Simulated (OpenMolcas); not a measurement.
# Ni⁴⁺ among point charges: CASSCF and CASPT2 levels and susceptibility

How does a field of 4 point charges split the states of Ni⁴⁺, and what χT follows?

The numbers are computed with OpenMolcas 26.06 (state-averaged CASSCF and CASPT2, spin-orbit coupling by RASSI with atomic mean-field integrals), except any that are marked as measured or tabulated.

## 1. The atom as given

```
Species                           : Ni⁴⁺ (nickel, Z = 28, 24 electrons)
Basis                             : ANO-RCC-VDZP [5s4p2d1f], 34 functions
Scalar Hamiltonian                : DKH2, point nucleus
Inactive shells                   : 1s 2s 2p 3s 3p
Active space                      : 6 electrons in 5 orbitals (3d)
Some configurations of this space : 3d6
Orbitals                          : optimised for each spin and parity, averaged over all roots
```

Outer shells as boxes (Hund's rule):

3d6
```
3d [↑↓][↑ ][↑ ][↑ ][↑ ]
```

The ion sits among 4 point charges of -1.62 e arranged as a tetrahedron (Td), 2.12 Å from the ion.

Each step is its own input file, run in one work folder so that later steps find the files of earlier ones. Labels, J, g values, rates, χT and fits are worked out afterwards by a script from the matrices that RASSI stores.

## 2. Basis and integrals

a.inp reads:

```
&GATEWAY
Coord
1

Ni 0.0 0.0 0.0
Basis=ANO-RCC-VDZP
Group=NoSym
NoMove
AngMom=0.0 0.0 0.0
AMFI
XField
4 Angstrom 0
1.223983 1.223983 1.223983 -1.620000
1.223983 -1.223983 -1.223983 -1.620000
-1.223983 1.223983 -1.223983 -1.620000
-1.223983 -1.223983 1.223983 -1.620000
&SEWARD
```

The run is started by

```sh
> OMP_NUM_THREADS=1 MOLCAS_MEM=1689 MOLCAS_PROJECT=a pymolcas a.inp > a.log
```

The log of the run:

```text
Basis set label: NI.ANO-RCC...5S4P2D1F.

      Electronic valence basis set:
      ------------------
      Associated Effective Charge  28.000000 au
      Associated Actual Charge     28.000000 au
      Nuclear Model: Point charge

      Shell  nPrim  nBasis  Cartesian Spherical Contaminant
         s      21       5        X
         p      15       4        X
         d      10       2                 X
         f       6       1                 X
                  Relativistic Douglas-Kroll-Hess integrals:
                    - DKH order of Hamiltonian: 2
                    - DKH order of Properties : 0
                  Atomic mean-field integrals
```

## 3. CASSCF: quintets, 5 roots

a.inp reads:

```
&RASSCF
FileOrb=start.orb
Symmetry=1
Spin=5
nActEl=6 0 0
Inactive=9
Ras2=5
CIRoot=5 5 1
SDav=5
CIMx=300
Iter=120 100
PrWF=0.3
OrbListing=Nothing
MaxOrb=0
>>> COPY $Project.JobIph JOB001
```

The run is started by

```sh
> OMP_NUM_THREADS=1 MOLCAS_MEM=1689 MOLCAS_PROJECT=a pymolcas a.inp > a.log
```

start.orb holds the contracted functions of the basis, ordered by shell, or the orbitals of the step before.

The log of the run, shortened:

```text
[...]
      Number of active orbitals                  5
[...]
      Spin quantum number                      2.0
[...]
      Active orbitals                            5
[...]
      Number of CSFs                             5
      Number of root(s) required                 5
[...]
      Convergence after  8 iterations
[...]
      Natural orbitals and occupation numbers for root  1
      sym 1:   1.000000   1.000000   1.000000   2.000000   1.000000
      Natural orbitals and occupation numbers for root  2
      sym 1:   1.000000   1.000000   2.000000   1.000000   1.000000
      Natural orbitals and occupation numbers for root  3
      sym 1:   1.000000   2.000000   1.000000   1.000000   1.000000
::    RASSCF root number  1 Total energy:  -1521.47369685
::    RASSCF root number  2 Total energy:  -1521.47369685
::    RASSCF root number  3 Total energy:  -1521.47095447
::    RASSCF root number  4 Total energy:  -1521.47095447
::    RASSCF root number  5 Total energy:  -1521.47095447
```

## 4. CASSCF: triplets, 45 roots

a.inp reads:

```
&RASSCF
FileOrb=start.orb
Symmetry=1
Spin=3
nActEl=6 0 0
Inactive=9
Ras2=5
CIRoot=45 45 1
SDav=45
CIMx=300
Iter=120 100
PrWF=0.3
OrbListing=Nothing
MaxOrb=0
>>> COPY $Project.JobIph JOB002
```

The log of the run, shortened:

```text
[...]
      Number of active orbitals                  5
[...]
      Spin quantum number                      1.0
[...]
      Active orbitals                            5
[...]
      Number of CSFs                            45
      Number of root(s) required                45
[...]
      Convergence after  7 iterations
[...]
      Natural orbitals and occupation numbers for root  1
      sym 1:   0.860817   1.031071   1.539643   1.034308   1.534160
      Natural orbitals and occupation numbers for root  2
      sym 1:   0.861806   1.028149   1.532442   1.036639   1.540962
      Natural orbitals and occupation numbers for root  3
      sym 1:   0.859777   1.033670   1.538083   1.032333   1.536136
::    RASSCF root number  1 Total energy:  -1521.34127776
::    RASSCF root number  2 Total energy:  -1521.34127776
::    RASSCF root number  3 Total energy:  -1521.34127776
[...]
::    RASSCF root number 27 Total energy:  -1521.30529933
::    RASSCF root number 28 Total energy:  -1521.30375489
::    RASSCF root number 29 Total energy:  -1521.30375489
::    RASSCF root number 30 Total energy:  -1521.30375489
```

## 5. CASSCF: singlets, 50 roots

a.inp reads:

```
&RASSCF
FileOrb=start.orb
Symmetry=1
Spin=1
nActEl=6 0 0
Inactive=9
Ras2=5
CIRoot=50 50 1
SDav=50
CIMx=300
Iter=120 100
PrWF=0.3
OrbListing=Nothing
MaxOrb=0
>>> COPY $Project.JobIph JOB003
```

The log of the run, shortened:

```text
[...]
      Number of active orbitals                  5
[...]
      Spin quantum number                      0.0
[...]
      Active orbitals                            5
[...]
      Number of CSFs                            50
      Number of root(s) required                50
[...]
      Convergence after  7 iterations
[...]
      Natural orbitals and occupation numbers for root  1
      sym 1:   0.769156   1.010058   1.723402   1.036431   1.460952
      Natural orbitals and occupation numbers for root  2
      sym 1:   1.107941   0.867039   1.723402   0.840666   1.460952
      Natural orbitals and occupation numbers for root  3
      sym 1:   1.109810   0.894882   1.424903   0.834224   1.736181
::    RASSCF root number  1 Total energy:  -1521.27563487
::    RASSCF root number  2 Total energy:  -1521.27563487
::    RASSCF root number  3 Total energy:  -1521.27542808
[...]
::    RASSCF root number 27 Total energy:  -1521.21031395
::    RASSCF root number 28 Total energy:  -1521.21031395
::    RASSCF root number 29 Total energy:  -1521.17041015
::    RASSCF root number 30 Total energy:  -1521.17041015
```

## 6. RASSI: spin-orbit coupling between the states

a.inp reads:

```
&RASSI
NrOfJobIphs=3 5 45 50
1 2 3 4 5
1 2 3 4 5 6 7 8 9 10 11 12 13 14 15 16 17 18 19 20 21 22 23 24 25 26 27
28 29 30 31 32 33 34 35 36 37 38 39 40 41 42 43 44 45
1 2 3 4 5 6 7 8 9 10 11 12 13 14 15 16 17 18 19 20 21 22 23 24 25 26 27
28 29 30 31 32 33 34 35 36 37 38 39 40 41 42 43 44 45 46 47 48 49 50
IphNames
JOB001
JOB002
JOB003
EJob
SpinOrbit
DIPRint=1.0
SOCoupling=1000.0
Subsets=2
Property=9
'ANGMOM' 1 'ANGMOM' 2 'ANGMOM' 3 'MLTPL  1' 1 'MLTPL  1' 2 'MLTPL  1' 3
'AMFI' 1 'AMFI' 2 'AMFI' 3
SOProperty=3
'ANGMOM' 1 'ANGMOM' 2 'ANGMOM' 3
```

The log of the run, shortened:

```text
SPIN-FREE ENERGIES:
  (Shifted by EMIN (a.u.) =      -1521.4736968463)
 SF State       Relative EMIN(au)   Rel lowest level(eV)    D:o, cm**(-1)      L_eff
     1             0.0000000000        0.0000000000              0.0000         2.0
     2             0.0000000000        0.0000000000              0.0000         2.0
     3             0.0027423715        0.0746237296            601.8810         2.0
     4             0.0027423715        0.0746237296            601.8810         2.0
     5             0.0027423715        0.0746237296            601.8810         2.0
     6             0.1324190855        3.6033068812          29062.6300         5.0
     7             0.1324190855        3.6033068812          29062.6300         5.0
     8             0.1324190855        3.6033068812          29062.6300         5.0
     9             0.1328824801        3.6159164903          29164.3333         5.0
    10             0.1328824801        3.6159164903          29164.3333         5.0
[...]
Eigenvalues of complex Hamiltonian:
   -----------------------------------
  (Shifted by EMIN (a.u.) =      -1521.4736968463)
 SO State       Relative EMIN(au)   Rel lowest level(eV)    D:o, cm**(-1)     J-value
     1            -0.0034386500        0.0000000000              0.0000         3.2
     2            -0.0032399788        0.0054061211             43.6033         3.7
     3            -0.0032399788        0.0054061211             43.6033         1.6
     4            -0.0032399788        0.0054061211             43.6033         3.7
     5            -0.0030664799        0.0101272654             81.6819         2.8
     6            -0.0030664799        0.0101272654             81.6819         3.5
     7            -0.0025578434        0.0239679707            193.3147         3.4
     8            -0.0025578434        0.0239679707            193.3147         2.9
     9            -0.0025578434        0.0239679707            193.3147         2.9
    10            -0.0002102518        0.0878491912            708.5515         2.4
    11             0.0011856198        0.1258327921           1014.9099         2.4
[...]
```

These steps: 26 s of run time, 1 thread of Arm Neoverse V1, shared host.

Spin-free states, with their symmetry labels:

```csv
state,degeneracy,E (cm-1),free-ion L (%)
5E,2,0,D (100)
5T2,3,602,D (100)
3T1,3,29063,H (99)
3E,2,29164,H (100)
3T2,3,29521,H (100)
3T1,3,29654,H (99)
3T1,3,32673,P (92)
3A2,1,33525,F (100)
3T2,3,33687,F (99)
3T1,3,33929,F (92)
3A1,1,36696,G (100)
3T1,3,36876,G (99)
3E,2,36959,G (100)
3T2,3,37298,G (100)
1E,2,43470,I (99)
1T2,3,43515,I (99)
1A2,1,43648,I (100)
1T2,3,44046,I (99)
1T1,3,44105,I (97)
1A1,1,44151,I (96)
1T2,3,45845,G (99)
1E,2,46312,G (99)
1T1,3,46513,G (97)
1A1,1,46752,G (95)
```

With spin-orbit coupling:

```json
{"E (cm-1)": "0.0", "Degeneracy": "1", "Label": "A1", "2S+1": "5"}
{"E (cm-1)": "43.6", "Degeneracy": "3", "Label": "T1", "2S+1": "5"}
{"E (cm-1)": "81.7", "Degeneracy": "2", "Label": "E", "2S+1": "5"}
{"E (cm-1)": "193.3", "Degeneracy": "3", "Label": "T2", "2S+1": "5"}
{"E (cm-1)": "708.6", "Degeneracy": "1", "Label": "A2", "2S+1": "5"}
{"E (cm-1)": "1015", "Degeneracy": "3", "Label": "T2", "2S+1": "5"}
{"E (cm-1)": "1256", "Degeneracy": "3", "Label": "T1", "2S+1": "5"}
{"E (cm-1)": "1653", "Degeneracy": "2", "Label": "E", "2S+1": "5"}
{"E (cm-1)": "1836", "Degeneracy": "3", "Label": "T2", "2S+1": "5"}
{"E (cm-1)": "2148", "Degeneracy": "3", "Label": "T1", "2S+1": "5"}
{"E (cm-1)": "2336", "Degeneracy": "1", "Label": "A1", "2S+1": "5"}
{"E (cm-1)": "29320", "Degeneracy": "1", "Label": "A1", "2S+1": "3"}
{"E (cm-1)": "29378", "Degeneracy": "3", "Label": "T1", "2S+1": "3"}
{"E (cm-1)": "29444", "Degeneracy": "3", "Label": "T2", "2S+1": "3"}
{"E (cm-1)": "29768", "Degeneracy": "1", "Label": "A2", "2S+1": "3"}
{"E (cm-1)": "29792", "Degeneracy": "2", "Label": "E", "2S+1": "3"}
{"E (cm-1)": "29826", "Degeneracy": "3", "Label": "T2", "2S+1": "3"}
{"E (cm-1)": "29842", "Degeneracy": "3", "Label": "T1", "2S+1": "3"}
{"E (cm-1)": "29888", "Degeneracy": "2", "Label": "E", "2S+1": "3"}
{"E (cm-1)": "30057", "Degeneracy": "3", "Label": "T2", "2S+1": "3"}
{"E (cm-1)": "30208", "Degeneracy": "3", "Label": "T2", "2S+1": "3"}
{"E (cm-1)": "30268", "Degeneracy": "3", "Label": "T1", "2S+1": "3"}
{"E (cm-1)": "30455", "Degeneracy": "2", "Label": "E", "2S+1": "3"}
{"E (cm-1)": "30569", "Degeneracy": "3", "Label": "T1", "2S+1": "3"}
```

The table of states holds 24 of 43 computed; the rest, higher up, is left out.

Powder χT (cm³ K/mol): 0.36 at 2 K, 0.90 at 5 K, 1.79 at 10 K, 3.26 at 20 K, 4.74 at 50 K, 5.20 at 100 K, 5.34 at 150 K, 5.39 at 200 K, 5.42 at 250 K, 5.44 at 300 K.

Orbitals of the lowest block (energies include the constant potential of the surroundings):

```csv
shell,space,energy (hartree),mean occupation,⟨r²⟩ (bohr²)
1s,inactive,-309.4230,2.000,0.00389
2s,inactive,-39.3303,2.000,0.0700
2p,inactive,-33.7889,6.000,0.0566
3s,inactive,-5.6519,2.000,0.627
3p,inactive,-3.9283,6.000,0.681
3d,RAS2,,6.000,0.889
```

(Part 1 of 2 ends here.)
